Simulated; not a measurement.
# 6 H2O + 1 SH2 in a periodic box: molecular dynamics

Purpose: to see how the packed molecules move, order and perhaps react. The start is relaxed first. Runs: 280 steps of 0.5 fs under a Langevin thermostat at 1000 K; 400 steps of 0.5 fs under a Langevin thermostat at 1000 K. The molecules were packed at random to 0.984 g/cm³.

Program: an electronic-structure code. Level of theory: DFT PBE+D3(BJ), plane waves, PAW, scalar-relativistic, no spin polarisation. These are calculated values, not measurements.

### Step 1. The system as given

The cell holds 21 atoms (H14O6S): a = 6.214 Å, b = 6.214 Å, c = 6.214 Å, α = 90.00°, β = 90.00°, γ = 90.00°.

Its coordinates follow in the input file.

### Step 2. Relaxing the start

The input, input.yaml:

```yaml
accuracy: low
crystal:
  lattice:
    - [6.214465, 0.0, 0.0]
    - [0.0, 6.214465, 0.0]
    - [0.0, 0.0, 6.214465]
  atoms:
    - { symbol: O, position: [0.9057932, 0.2672329, 0.1224277] }
    - { symbol: H, position: [0.9564417, 0.3280188, 0.2567075] }
    - { symbol: H, position: [0.8119452, 0.150943, 0.1667047] }
    - { symbol: O, position: [0.6205151, 0.7715328, 0.9976257] }
    - { symbol: H, position: [0.6195927, 0.8734792, 0.8797388] }
    - { symbol: H, position: [0.5950426, 0.6340466, 0.9287784] }
    - { symbol: O, position: [0.1816172, 0.6600379, 0.5999466] }
    - { symbol: H, position: [0.194285, 0.7582657, 0.479605] }
    - { symbol: H, position: [0.1639471, 0.5204246, 0.5329605] }
    - { symbol: O, position: [0.3020193, 0.3700167, 0.9840069] }
    - { symbol: H, position: [0.2918859, 0.5234816, 0.9587665] }
    - { symbol: H, position: [0.3248212, 0.3098804, 0.8420388] }
    - { symbol: O, position: [0.0691031, 0.136562, 0.615017] }
    - { symbol: H, position: [-0.0741557, 0.075386, 0.620085] }
    - { symbol: H, position: [0.1585116, 0.0191058, 0.5650029] }
    - { symbol: O, position: [0.2563039, 0.9258282, 0.03321] }
    - { symbol: H, position: [0.189476, 1.0615408, 0.0707254] }
    - { symbol: H, position: [0.2564962, 0.8456723, 0.1668747] }
    - { symbol: S, position: [0.5930315, 0.7847203, 0.4788377] }
    - { symbol: H, position: [0.5890212, 0.9462489, 0.3361852] }
    - { symbol: H, position: [0.7986352, 0.8206314, 0.5326415] }
basis:
  ecutwfc: 420.0
kpoints:
  mp_grid: { grid: [1, 1, 1] }
hamiltonian:
  xc: pbe
  dispersion: d3bj
scf:
  occupations: { method: fermi_dirac, width: 0.05 }
  lower_state_search: "off"
relax:
  f_tol: 0.3
  max_steps: 15
  adjacent_minimum: "off"
```

Run with:

```console
$ dft run input.yaml --threads 1 --pin off --max-ram 3072MiB --backend cpu --events-out ev --progress --plain --runs-dir out
```

The log of the run, shortened:

```text
Warning: RAYON_NUM_THREADS=1 ignored (pool sized by the plan → 1); use --threads N
[...]
Pseudopotentials: kind: paw
Pseudopotential: O, paw, valence charge 6, recommended cutoff 420 eV (normal), O.paw
Pseudopotential: H, paw, valence charge 1, recommended cutoff 420 eV (normal), H.paw
Pseudopotential: S, paw, valence charge 6, recommended cutoff 420 eV (normal), S.paw
Functional definition: PBE
[...]
Crystal: 21 atoms, lattice volume = 240.000 Å³
Basis set: ecut = 420 eV, 4697 PW (Γ), exchange–correlation on 90×90×90 points (8 copies of the dense FFT grid, shifted against one another)
Bands: 49, of which v1, the nominal top of the filled ones, is band 28 counted from 1 (27 counted from 0)
Symmetry: 1 space group operations
Space group: P1 (ITA 1), of the structure as read, at distance tolerance 6.2e-5 Å
k-points: 1
[...]
SCF iter   1: F=—  HF=-4529.021489 eV  |F-HF|=—  |Δ(HF+E_count)|=         —  Δρ=5.35e-3  dr2=7.82e-2  ethr=1.77e-3  ⟨swp⟩=6.0  Hψ=227  notcnv=0  defer=10
[...]
relax step   1: F+E_penalty+E_count = -4528.98893310 eV  Δ(F+E_penalty+E_count) = +0.000e0 eV  max|allowed force component| = 9.785e-1 eV/Å  Δτ_max = 0.0000 Å  (6 SCF iters, dr2 threshold 1.00e-4 eV, accepted)
[...]
relax step   4: F+E_penalty+E_count = -4530.78716321 eV  Δ(F+E_penalty+E_count) = -6.222e-1 eV  max|allowed force component| = 1.851e0 eV/Å  Δτ_max = 0.1950 Å  (7 SCF iters, dr2 threshold 1.00e-4 eV, accepted)
[...]
relax step   5: F+E_penalty+E_count = -4531.14876299 eV  Δ(F+E_penalty+E_count) = -3.616e-1 eV  max|allowed force component| = 1.850e0 eV/Å  Δτ_max = 0.1985 Å  (7 SCF iters, dr2 threshold 1.00e-4 eV, accepted)
[...]
```

### Step 3. More of the same log: start relaxed

The log, continued:

```text
relax step   6: F+E_penalty+E_count = -4531.41718219 eV  Δ(F+E_penalty+E_count) = -2.684e-1 eV  max|allowed force component| = 1.809e0 eV/Å  Δτ_max = 0.1959 Å  (6 SCF iters, dr2 threshold 1.00e-4 eV, accepted)
preconditioner: auto → Resta (q_TF=auto, 2.141 Å⁻¹)  ε∞=2.2  [insulator: Δε(μ)=4.111 eV  Ē_g=16.358 eV  σ=0.050 eV  W_gap=1.00  n_scr=32 (ndim 8)  ℏωp=17.9 eV  f_vac=0.225  D(μ)=0.00/eV (n_scr^D=0)  ε∞_Penn≈2.2]
relax step   7: F+E_penalty+E_count = -4531.56819145 eV  Δ(F+E_penalty+E_count) = -1.510e-1 eV  max|allowed force component| = 1.266e0 eV/Å  Δτ_max = 0.2000 Å  (6 SCF iters, dr2 threshold 1.00e-4 eV, accepted)
preconditioner: auto → Resta (q_TF=auto, 2.141 Å⁻¹)  ε∞=2.2  [insulator: Δε(μ)=4.189 eV  Ē_g=16.303 eV  σ=0.050 eV  W_gap=1.00  n_scr=32 (ndim 8)  ℏωp=17.9 eV  f_vac=0.225  D(μ)=0.00/eV (n_scr^D=0)  ε∞_Penn≈2.2]
relax step   8: F+E_penalty+E_count = -4531.68232218 eV  Δ(F+E_penalty+E_count) = -1.141e-1 eV  max|allowed force component| = 1.541e0 eV/Å  Δτ_max = 0.1929 Å  (6 SCF iters, dr2 threshold 1.00e-4 eV, accepted)
preconditioner: auto → Resta (q_TF=auto, 2.141 Å⁻¹)  ε∞=2.2  [insulator: Δε(μ)=4.266 eV  Ē_g=16.387 eV  σ=0.050 eV  W_gap=1.00  n_scr=32 (ndim 8)  ℏωp=17.9 eV  f_vac=0.220  D(μ)=0.00/eV (n_scr^D=0)  ε∞_Penn≈2.2]
relax step   9: F+E_penalty+E_count = -4531.84530778 eV  Δ(F+E_penalty+E_count) = -1.630e-1 eV  max|allowed force component| = 9.602e-1 eV/Å  Δτ_max = 0.2000 Å  (6 SCF iters, dr2 threshold 1.00e-4 eV, accepted)
preconditioner: auto → Resta (q_TF=auto, 2.141 Å⁻¹)  ε∞=2.2  [insulator: Δε(μ)=4.245 eV  Ē_g=16.423 eV  σ=0.050 eV  W_gap=1.00  n_scr=32 (ndim 8)  ℏωp=17.9 eV  f_vac=0.223  D(μ)=0.00/eV (n_scr^D=0)  ε∞_Penn≈2.2]
relax step  10: F+E_penalty+E_count = -4531.94488685 eV  Δ(F+E_penalty+E_count) = -9.958e-2 eV  max|allowed force component| = 8.812e-1 eV/Å  Δτ_max = 0.1989 Å  (6 SCF iters, dr2 threshold 1.00e-4 eV, accepted)
preconditioner: auto → Resta (q_TF=auto, 2.141 Å⁻¹)  ε∞=2.2  [insulator: Δε(μ)=4.230 eV  Ē_g=16.421 eV  σ=0.050 eV  W_gap=1.00  n_scr=32 (ndim 8)  ℏωp=17.9 eV  f_vac=0.226  D(μ)=0.00/eV (n_scr^D=0)  ε∞_Penn≈2.2]
relax step  11: F+E_penalty+E_count = -4532.03197443 eV  Δ(F+E_penalty+E_count) = -8.709e-2 eV  max|allowed force component| = 7.433e-1 eV/Å  Δτ_max = 0.2000 Å  (6 SCF iters, dr2 threshold 1.00e-4 eV, accepted)
preconditioner: auto → Resta (q_TF=auto, 2.141 Å⁻¹)  ε∞=2.2  [insulator: Δε(μ)=4.156 eV  Ē_g=16.440 eV  σ=0.050 eV  W_gap=1.00  n_scr=32 (ndim 8)  ℏωp=17.9 eV  f_vac=0.229  D(μ)=0.00/eV (n_scr^D=0)  ε∞_Penn≈2.2]
relax step  12: F+E_penalty+E_count = -4532.10260336 eV  Δ(F+E_penalty+E_count) = -7.063e-2 eV  max|allowed force component| = 7.014e-1 eV/Å  Δτ_max = 0.1993 Å  (6 SCF iters, dr2 threshold 1.00e-4 eV, accepted)
preconditioner: auto → Resta (q_TF=auto, 2.141 Å⁻¹)  ε∞=2.2  [insulator: Δε(μ)=4.190 eV  Ē_g=16.549 eV  σ=0.050 eV  W_gap=1.00  n_scr=32 (ndim 8)  ℏωp=17.9 eV  f_vac=0.238  D(μ)=0.00/eV (n_scr^D=0)  ε∞_Penn≈2.2]
relax step  13: F+E_penalty+E_count = -4532.19214148 eV  Δ(F+E_penalty+E_count) = -8.954e-2 eV  max|allowed force component| = 4.172e-1 eV/Å  Δτ_max = 0.2000 Å  (6 SCF iters, dr2 threshold 1.00e-4 eV, accepted)
preconditioner: auto → Resta (q_TF=auto, 2.141 Å⁻¹)  ε∞=2.2  [insulator: Δε(μ)=4.197 eV  Ē_g=16.588 eV  σ=0.050 eV  W_gap=1.00  n_scr=32 (ndim 8)  ℏωp=17.9 eV  f_vac=0.244  D(μ)=0.00/eV (n_scr^D=0)  ε∞_Penn≈2.2]
relax step  14: F+E_penalty+E_count = -4532.25274770 eV  Δ(F+E_penalty+E_count) = -6.061e-2 eV  max|allowed force component| = 2.805e-1 eV/Å  Δτ_max = 0.2000 Å  (8 SCF iters, accepted)
Free energy (F): -4532.252748 eV
Harris-Foulkes:  -4532.252748 eV  (|F-HF|=4.71e-8)
Internal energy: -4532.252748 eV  (E = F + TS)
E sigma→0 (E₀):  -4532.252748 eV
Fermi energy:    -0.174226 eV
--- Per-component energies (eV) ---
  E_band       = -521.527273
  E_kinetic    = 1346.730941
  E_local      = -4150.344925  (includes V_loc(G=0)·N_el)
[...]
  E_nonlocal   = 341.182390
  E_hartree    = 1489.445642
  E_xc         = -658.973894
  E_vxc        = -805.411299  (∫ρ·V_xc dr)
  E_paw        = -1559.735810  (= ΣΔE_a)
  E_vpaw       = -232.570247  (= ΣTr[D̂ρ^β])
  E_aug_tail   = -0.001830  (compensation charges beyond the density's cutoff)
  E_ewald      = -1339.773764
  E_disp       = -0.781497  (pairwise vdW)
  E_smearing   = -0.000000  (= −TS)
  E_closure    = -0.000000  (closes the sum)
  Σ components = -4532.252748   (vs F -4532.252748, Δ=0.00e0)
--- Forces (eV/Å), atoms counted from 1 ---
  atom   1  O      0.07044774     0.15686829     0.05298104
  atom   2  H     -0.03898627    -0.14564129    -0.08271595
  atom   3  H      0.00081671    -0.02491569    -0.06125833
  atom   4  O     -0.28045942     0.06971750     0.01207156
  atom   5  H      0.25066188    -0.21292233    -0.01691495
  atom   6  H      0.07206595     0.13311767     0.01219076
  atom   7  O      0.13429288    -0.02489837     0.07911910
  atom   8  H     -0.13156979    -0.05163563    -0.01994596
  atom   9  H     -0.03772471     0.03576685    -0.03886078
  atom  10  O     -0.25056057     0.09864393    -0.16761822
  atom  11  H      0.19112516    -0.19731005     0.07796155
  atom  12  H      0.09635087     0.09174130     0.07874753
  atom  13  O     -0.08745298    -0.18327906     0.10227781
  atom  14  H      0.14851288    -0.00565144    -0.05183221
  atom  15  H     -0.07416877     0.21723327     0.01387407
  atom  16  O     -0.07550088     0.00507422     0.04068220
  atom  17  H      0.02241541    -0.03923733    -0.03865652
  atom  18  H      0.02717706     0.05039296    -0.01879776
  atom  19  S     -0.01953737    -0.06926017    -0.16277616
  atom  20  H      0.02049602     0.04089532     0.16384415
  atom  21  H     -0.03846057     0.05524793     0.02571944
  max |Σ_I F_I| component: 9.24e-5 eV/Å
--- Relaxed structure (14 steps of the walk, 14 accepted, 0 SCFs on fresh bases) ---
  F+E_penalty+E_count = -4532.25274770 eV   max|allowed force component| = 2.805e-1 eV/Å
  atoms:
    - { symbol: O, position: [0.9114862343055744, 0.21782843511832278, 0.12106455631931505] }
    - { symbol: H, position: [0.954482618394007, 0.36129459529135854, 0.16976326168025443] }
    - { symbol: H, position: [0.8080293241486614, 0.16584464678617625, 0.2297517887686169] }
    - { symbol: O, position: [0.7708323185624191, 0.6931321456759861, 0.9691665489017803] }
    - { symbol: H, position: [0.6861839256010219, 0.8253772779109577, 0.9598715321366196] }
    - { symbol: H, position: [0.6584789627341577, 0.5827865414269464, 0.9456198955017133] }
    - { symbol: O, position: [0.13213214852133745, 0.5946349569469431, 0.43606824536111477] }
    - { symbol: H, position: [0.27937506075171537, 0.6407520699109, 0.4674710912160042] }
    - { symbol: H, position: [0.11821520243271216, 0.4571870309042718, 0.5127160469819343] }
    - { symbol: O, position: [0.3846487242591929, 0.47165879899424806, 0.9291884366188577] }
    - { symbol: H, position: [0.2977819149008109, 0.6032745881759005, 0.9195371764632585] }
    - { symbol: H, position: [0.30549885569672763, 0.36494977318875155, 0.8425875746885951] }
    - { symbol: O, position: [0.10502392892182869, 0.2033105286966231, 0.6888811664450545] }
    - { symbol: H, position: [-0.008739112756304047, 0.19745729135358148, 0.7986592797486189] }
    - { symbol: H, position: [0.15124733721205652, 0.05407706074175514, 0.6709581821032212] }
    - { symbol: O, position: [0.22503073721712277, 0.8867716650126176, 0.09801634620677621] }
    - { symbol: H, position: [0.1264345350204554, 1.0114360043922879, 0.10705306805007267] }
    - { symbol: H, position: [0.14802220804848407, 0.7738696137259217, 0.17734721107572315] }
    - { symbol: S, position: [0.5889267356583301, 0.9548206681062166, 0.45518244058905716] }
    - { symbol: H, position: [0.449478802698785, 0.9358092271287901, 0.28101189810475785] }
    - { symbol: H, position: [0.7117587376709029, 0.7867829805114431, 0.3879707530386534] }
```

Wall time 28 s (1 thread of Intel Xeon Platinum 8259CL at 2.50GHz (Skylake/Cascade Lake), shared host); peak memory 0.48 GiB.

Step by step:

```tsv
step	energy from step 1 (eV/cell)	largest force component (eV/Å)
1	0.0000	0.9785
2	-0.7316	1.4623
3	-1.1760	2.3182
4	-1.7982	1.8512
5	-2.1598	1.8498
6	-2.4282	1.8087
7	-2.5793	1.2664
8	-2.6934	1.5406
9	-2.8564	0.9603
10	-2.9560	0.8812
11	-3.0430	0.7433
12	-3.1137	0.7014
13	-3.2032	0.4172
14	-3.2638	0.2805
```

Step 1 is the start.

Largest move: H14, 1.40 Å.

### Step 4. Run 1

280 steps of 0.5 fs under a Langevin thermostat at 1000 K, from the relaxed start.

The input, input.yaml:

```yaml
accuracy: low
crystal:
  lattice:
    - [6.214465, 0.0, 0.0]
    - [0.0, 6.214465, 0.0]
    - [0.0, 0.0, 6.214465]
  atoms:
    - { symbol: O, position: [0.91148623, 0.21782844, 0.12106456] }
    - { symbol: H, position: [0.95448262, 0.3612946, 0.16976326] }
    - { symbol: H, position: [0.80802932, 0.16584465, 0.22975179] }
    - { symbol: O, position: [0.77083232, 0.69313215, 0.96916655] }
    - { symbol: H, position: [0.68618393, 0.82537728, 0.95987153] }
    - { symbol: H, position: [0.65847896, 0.58278654, 0.9456199] }
    - { symbol: O, position: [0.13213215, 0.59463496, 0.43606825] }
    - { symbol: H, position: [0.27937506, 0.64075207, 0.46747109] }
    - { symbol: H, position: [0.1182152, 0.45718703, 0.51271605] }
    - { symbol: O, position: [0.38464872, 0.4716588, 0.92918844] }
    - { symbol: H, position: [0.29778191, 0.60327459, 0.91953718] }
    - { symbol: H, position: [0.30549886, 0.36494977, 0.84258757] }
    - { symbol: O, position: [0.10502393, 0.20331053, 0.68888117] }
    - { symbol: H, position: [-0.00873911, 0.19745729, 0.79865928] }
    - { symbol: H, position: [0.15124734, 0.05407706, 0.67095818] }
    - { symbol: O, position: [0.22503074, 0.88677167, 0.09801635] }
    - { symbol: H, position: [0.12643454, 1.011436, 0.10705307] }
    - { symbol: H, position: [0.14802221, 0.77386961, 0.17734721] }
    - { symbol: S, position: [0.58892674, 0.95482067, 0.45518244] }
    - { symbol: H, position: [0.4494788, 0.93580923, 0.2810119] }
    - { symbol: H, position: [0.71175874, 0.78678298, 0.38797075] }
basis:
  ecutwfc: 420.0
kpoints:
  mp_grid: { grid: [1, 1, 1] }
hamiltonian:
  xc: pbe
  dispersion: d3bj
scf:
  occupations: { method: fermi_dirac, width: 0.05 }
  lower_state_search: "off"
md:
  timestep: 0.5
  n_steps: 280
  ensemble: nvt_langevin
  temperature: 1000.0
  initial_velocities: maxwell_boltzmann
  seed: 398571
  friction: 0.02
```

Run with:

```console
$ dft run input.yaml --threads 1 --pin off --max-ram 3072MiB --backend cpu --events-out ev --progress --plain --runs-dir out
```

The log of the run, shortened:

```text
Warning: md: disabling space-group detection — thermal motion breaks the input geometry's symmetry, so no spatial operation reduces the k-mesh or symmetrises the density; time reversal is kept, so that k and −k are solved as one point where they differ and the mesh holds both, and exact [...]
Warning: RAYON_NUM_THREADS=1 ignored (pool sized by the plan → 1); use --threads N
[...]
[... 3 set-up lines as earlier in the session ...]
[...]
md step     0: t =     0.00 fs  T =   952.4 K  F+E_penalty+E_count = -4532.25274772 eV  E_kin = 2.585200 eV  (8 SCF iters)
[...]
md step     3: t =     1.50 fs  T =   795.2 K  F+E_penalty+E_count = -4531.87474766 eV  E_kin = 2.158508 eV  (8 SCF iters)
[...]
md step     6: t =     3.00 fs  T =   711.3 K  F+E_penalty+E_count = -4531.66736443 eV  E_kin = 1.930917 eV  (7 SCF iters)
[...]
md step     9: t =     4.50 fs  T =   760.6 K  F+E_penalty+E_count = -4531.71656568 eV  E_kin = 2.064484 eV  (6 SCF iters)
md step    10: t =     5.00 fs  T =   772.2 K  F+E_penalty+E_count = -4531.60394869 eV  E_kin = 2.096141 eV  (8 SCF iters)
md step    11: t =     5.50 fs  T =   661.3 K  F+E_penalty+E_count = -4531.45008758 eV  E_kin = 1.795138 eV  (6 SCF iters)
```

### Step 5. The output, continued: dynamics from the start

The log, continued, shortened:

```text
md step    12: t =     6.00 fs  T =   592.9 K  F+E_penalty+E_count = -4531.29409725 eV  E_kin = 1.609350 eV  (7 SCF iters)
[...]
md step    27: t =    13.50 fs  T =   662.6 K  F+E_penalty+E_count = -4531.32755755 eV  E_kin = 1.798526 eV  (6 SCF iters)
[...]
md step    42: t =    21.00 fs  T =   852.2 K  F+E_penalty+E_count = -4531.14222195 eV  E_kin = 2.313396 eV  (6 SCF iters)
[...]
  atom   3  H      0.26358900     1.47849871     0.16402705
  atom   4  O      0.44446401    -0.47126596    -0.25839721
  atom   5  H     -0.30002590    -0.58501216    -0.43041870
  atom   6  H     -0.29687111     1.77582138     0.91494873
  atom   7  O      1.35902311    -1.17532054    -0.50036807
  atom   8  H     -1.32666960     0.21991330     0.33518890
[...]
--- MD trajectory: 280 steps, t = 0.0 → 140.0 fs ---
  final state: T = 597.9 K   F+E_penalty+E_count = -4529.43704288 eV   E_kin = 1.622874 eV
```

Wall time 7.4 min (1 thread of Intel Xeon Platinum 8259CL at 2.50GHz (Skylake/Cascade Lake), shared host); peak memory 0.48 GiB.

### Step 6. The trajectory

The trajectory, every 15 steps (energies from step 0); msd is the mean square displacement from the start, the centre of mass held:

```tsv
time (fs)	T (K)	potential energy change (meV/atom)	msd H (Å²)	msd S (Å²)	msd O (Å²)
0.0	952	0.0	0.000	0.000	0.000
7.5	576	48.8	0.052	0.004	0.008
15.0	610	58.1	0.116	0.014	0.028
22.5	735	65.2	0.152	0.027	0.050
30.0	977	62.1	0.214	0.039	0.076
37.5	810	103.6	0.302	0.062	0.112
45.0	1032	85.1	0.444	0.099	0.144
52.5	1129	93.3	0.621	0.155	0.191
60.0	966	119.3	0.747	0.223	0.243
67.5	841	112.6	0.785	0.312	0.296
75.0	1197	86.8	0.825	0.385	0.365
82.5	860	122.1	0.995	0.444	0.424
90.0	1120	94.6	1.244	0.502	0.484
97.5	984	115.4	1.466	0.515	0.519
105.0	891	102.1	1.612	0.541	0.543
112.5	1197	95.8	1.794	0.595	0.572
120.0	1048	110.6	1.968	0.662	0.606
127.5	1072	110.8	2.031	0.691	0.638
135.0	819	136.6	2.190	0.680	0.667
140.0	598	134.1	2.261	0.704	0.673
```

time (fs), T (K) and a bar:
```
      0.0        952 ####################
      6.0        593 
     12.0        656 ####
     18.5        659 ####
     24.5        762 ##########
     30.5        999 #######################
     36.5        760 #########
     42.5        859 ###############
     48.5       1058 ##########################
     55.0       1039 #########################
     61.0        917 ##################
     67.0        931 ###################
     73.0       1121 ##############################
     79.0       1041 #########################
     85.0       1093 ############################
     91.5        934 ###################
     97.5        984 ######################
    103.5        885 #################
    109.5        968 #####################
    115.5        926 ###################
    121.5       1056 ##########################
    128.0       1093 ############################
    134.0        901 ##################
    140.0        598
```

Pair distribution over the second half of the run:

```tsv
r (Å)	g H–H	g O–H	g O–O
0.68	0.00	0.00	0.00
0.84	0.00	2.94	0.00
1.00	0.00	13.81	0.00
1.16	0.00	0.89	0.00
1.32	0.29	0.07	0.00
1.48	1.80	0.18	0.00
1.64	1.32	0.33	0.00
1.80	0.67	0.51	0.00
1.96	0.92	0.60	0.00
2.12	0.85	0.66	0.00
2.28	0.97	0.54	0.00
2.44	0.90	0.58	0.61
2.60	1.04	0.96	1.66
2.76	1.04	1.13	1.87
2.92	0.96	1.04	2.42
```

First peaks of g(r) (not always the tallest), and, where a minimum follows, the mean number of second-named atoms round a first-named one up to the next minimum:

```tsv
pair	peak (Å)	height	minimum (Å)	neighbours
H–H	1.56	1.9	1.80	1.1
O–H	1.00	13.8	1.32	2.0
```

(Part 1 of 2 ends here.)
